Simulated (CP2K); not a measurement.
# C2H7BO (SMILES CBOC) at AM1

What is the vertical ionisation energy of C2H7BO at AM1? 

The calculation is run with CP2K 2026.2.

3 further runs of the same task are left out: 2 that didn't finish, 1 set aside as unsound or not needed.

## (1) The molecule

C2H7BO: 11 atoms, total charge 0, spin state singlet. SMILES: `CBOC`. Geometry: relaxed at PBE0-D4/def2-TZVP. This is one conformer, not always the lowest.

Bond lengths: C1–B2 1.560 Å, B2–O3 1.348 Å, O3–C4 1.411 Å, C1–H5 1.091 Å, C1–H6 1.096 Å, C1–H7 1.096 Å, B2–H8 1.208 Å, C4–H9 1.092 Å, C4–H10 1.094 Å, C4–H11 1.092 Å. Some angles: C1–B2–O3 119.6°, B2–O3–C4 122.3°, C1–B2–H8 122.0°, O3–B2–H8 118.4°, B2–C1–H5 113.4°, B2–C1–H6 110.3°, B2–C1–H7 110.1°, O3–C4–H9 109.0°, O3–C4–H10 111.4°, O3–C4–H11 109.1°.

## (2) The energy at AM1

The input, gas.inp:

```
&GLOBAL
   PROJECT_NAME gas
   RUN_TYPE ENERGY
   PRINT_LEVEL MEDIUM
&END

&FORCE_EVAL
   METHOD Quickstep
   &DFT
      &QS
         METHOD AM1
         EPS_DEFAULT 1.0E-10
         &SE
            &COULOMB
               CUTOFF [angstrom] 50
               RC_RANGE [angstrom] 0
            &END
            &EXCHANGE
               CUTOFF [angstrom] 50
               RC_RANGE [angstrom] 0
            &END
         &END
      &END
      &POISSON
         PERIODIC NONE
         POISSON_SOLVER ANALYTIC
      &END
      &SCF
         SCF_GUESS ATOMIC
         EPS_SCF 1.0E-06
         MAX_SCF 150
         &DIAGONALIZATION
            ALGORITHM STANDARD
         &END
         &MIXING
            METHOD DIRECT_P_MIXING
            ALPHA 0.4
         &END
      &END
      &PRINT
         &MOMENTS
            PERIODIC F
            REFERENCE COM
            MAX_MOMENT 1
         &END
         &MO ON
            ENERGIES T
            OCCUPATION_NUMBERS T
            NDIGITS 6
            &EACH
               QS_SCF 0
            &END
            ADD_LAST NUMERIC
         &END
         &HIRSHFELD OFF
         &END
      &END
   &END
   &SUBSYS
      &CELL
         ABC 12.8 12.3 10.7
         PERIODIC NONE
      &END
      &COORD
         UNIT bohr
         C     -2.4683603     2.5354455    -0.6891831
         B     -0.8214639     0.3906064     0.4858486
         O      1.1841024    -0.5047458    -0.8035115
         C      2.7484177    -2.4371798     0.1585480
         H     -1.8254754     3.1312762    -2.5560436
         H     -4.4435020     1.9299773    -0.8269442
         H     -2.4863127     4.1849875     0.5629494
         H     -1.2825571    -0.5068245     2.5337448
         H      2.7332999    -4.0307858    -1.1529219
         H      2.1047770    -3.0728837     2.0170937
         H      4.6804737    -1.7275876     0.3093482
      &END
      &TOPOLOGY
         &CENTER_COORDINATES
         &END
      &END
   &END
&END
```

Started as:

```
OMP_NUM_THREADS=1 cp2k.psmp -i gas.inp > gas.out 2>&1
```

What it wrote:

```text
CP2K| version string:                                       CP2K version 2026.2
[...]
 GLOBAL| Method name                                                        CP2K
[...]
 GLOBAL| Run type                                                         ENERGY
[...]
                             - Atoms:                                         11
[...]
                             - Spherical basis functions:                     23
[...]
 Number of electrons:                                                         24
[...]
     1 P_Mix/Diag. 0.40E+00    0.0     0.79552374       -20.2446729082 -2.02E+01
[...]
    16 DIIS/Diag.  0.11E-06    0.0     0.00000039       -27.3251607338 -2.69E-12
  *** SCF run converged in    16 steps ***
  Core-core repulsion energy [eV]:                           1502.41488462181451
  Core Hamiltonian energy [eV]:                             -1159.40441490522835
  Two-electron integral energy [eV]:                        -2173.13181477486933
  Electronic energy [eV]:                                   -2245.97032229266279
  Total energy [eV]:                                         -743.55543767084851
  Atomic reference energy [eV]:                               740.32706999200650
  Heat of formation [kcal/mol]:                               -74.44793317538762
[...]
 SE_DIPOLE| Moment [Debye]         -0.32131798       0.68673733      -0.67059856
 SE_DIPOLE| Derivative [a.u.]       0.00000000       0.00000000       0.00000000
 ENERGY| Total FORCE_EVAL ( QS ) energy [hartree]            -27.325160733848406
[...]
```

Wall time 0.44 s (1 thread of Arm Neoverse N1, shared host); peak memory 0.25 GiB.

## (3) The doublet cation, same level

The input, molecule.inp:

```
&FORCE_EVAL
   METHOD QUICKSTEP
   &DFT
      CHARGE 1
      MULTIPLICITY 2
      UNRESTRICTED_KOHN_SHAM T
      # Quickstep
      &QS
         METHOD AM1
         EPS_DEFAULT 1.0E-10
         &SE
            &COULOMB
               CUTOFF [angstrom] 50
               RC_RANGE [angstrom] 0
            &END COULOMB
            &EXCHANGE
               CUTOFF [angstrom] 50
               RC_RANGE [angstrom] 0
            &END EXCHANGE
         &END SE
      &END QS
      &POISSON
         PERIODIC NONE
         POISSON_SOLVER ANALYTIC
      &END POISSON
      &SCF
         SCF_GUESS ATOMIC
         EPS_SCF 1.0E-06
         MAX_SCF 150
         &DIAGONALIZATION
            ALGORITHM STANDARD
         &END DIAGONALIZATION
         &MIXING
            METHOD DIRECT_P_MIXING
            ALPHA 0.4
         &END MIXING
      &END SCF
      &PRINT
         &MOMENTS
            PERIODIC F
            REFERENCE COM
            MAX_MOMENT 1
         &END MOMENTS
         &MO ON
            ENERGIES T
            OCCUPATION_NUMBERS T
            NDIGITS 6
            &EACH
               QS_SCF 0
            &END EACH
            ADD_LAST NUMERIC
         &END MO
         &HIRSHFELD OFF
         &END HIRSHFELD
      &END PRINT
   &END DFT
   # atoms, cell and kinds
   &SUBSYS
      &CELL
         ABC 12.8 12.3 10.7
         PERIODIC NONE
      &END CELL
      &COORD
         UNIT bohr
         C     -2.4683603     2.5354455    -0.6891831
         B     -0.8214639     0.3906064     0.4858486
         O      1.1841024    -0.5047458    -0.8035115
         C      2.7484177    -2.4371798     0.1585480
         H     -1.8254754     3.1312762    -2.5560436
         H     -4.4435020     1.9299773    -0.8269442
         H     -2.4863127     4.1849875     0.5629494
         H     -1.2825571    -0.5068245     2.5337448
         H      2.7332999    -4.0307858    -1.1529219
         H      2.1047770    -3.0728837     2.0170937
         H      4.6804737    -1.7275876     0.3093482
      &END COORD
      &TOPOLOGY
         &CENTER_COORDINATES
         &END CENTER_COORDINATES
      &END TOPOLOGY
   &END SUBSYS
&END FORCE_EVAL

&GLOBAL
   PROJECT_NAME molecule
   RUN_TYPE ENERGY
   PRINT_LEVEL MEDIUM
&END GLOBAL
```

Started as:

```
OMP_NUM_THREADS=1 cp2k.psmp molecule.inp > molecule.out
```

What it wrote:

```text
CP2K| version string:                                       CP2K version 2026.2
[...]
 GLOBAL| Method name                                                        CP2K
[...]
 GLOBAL| Run type                                                         ENERGY
[...]
                             - Atoms:                                         11
[...]
                             - Spherical basis functions:                     23
[...]
 Number of electrons:                                                         12
[...]
     1 P_Mix/Diag. 0.40E+00    0.0     0.38968451       -19.8319127914 -1.98E+01
[...]
    20 DIIS/Diag.  0.23E-06    0.0     0.00000060       -26.9388690938 -7.56E-12
  *** SCF run converged in    20 steps ***
  Core-core repulsion energy [eV]:                           1502.41488462181451
  Core Hamiltonian energy [eV]:                             -1138.50652315174648
  Two-electron integral energy [eV]:                        -2193.90453808467055
  Electronic energy [eV]:                                   -2235.45879219408152
  Total energy [eV]:                                         -733.04390757226713
  Atomic reference energy [eV]:                               740.32706999200650
  Heat of formation [kcal/mol]:                               167.95372865483378
[...]
 SE_DIPOLE| Moment [Debye]          2.01762621      -0.25076629      -2.33958274
 SE_DIPOLE| Derivative [a.u.]       0.00000000       0.00000000       0.00000000
 ENERGY| Total FORCE_EVAL ( QS ) energy [hartree]            -26.938869093776276
[...]
```

Wall time 0.48 s (1 thread of Arm Neoverse N1, shared host); peak memory 0.25 GiB.

## (4) Results

At AM1:

| quantity | value |
| --- | --- |
| singlet C2H7BO: total energy | -27.32516 Eh |
| singlet C2H7BO: dipole moment | 1.01 D |
| singlet C2H7BO: HOMO energy | -10.87 eV |
| singlet C2H7BO: heat of formation | -74.4 kcal/mol |
| doublet cation: total energy | -26.93887 Eh |
| doublet cation: HOMO energy (highest over α and β) | -17.23 eV |
| doublet cation: heat of formation | 168.0 kcal/mol |
| vertical ionisation energy (to the doublet cation) | 10.512 eV |

What this shows: Removing an electron at fixed nuclei costs 10.51 eV (242 kcal/mol).
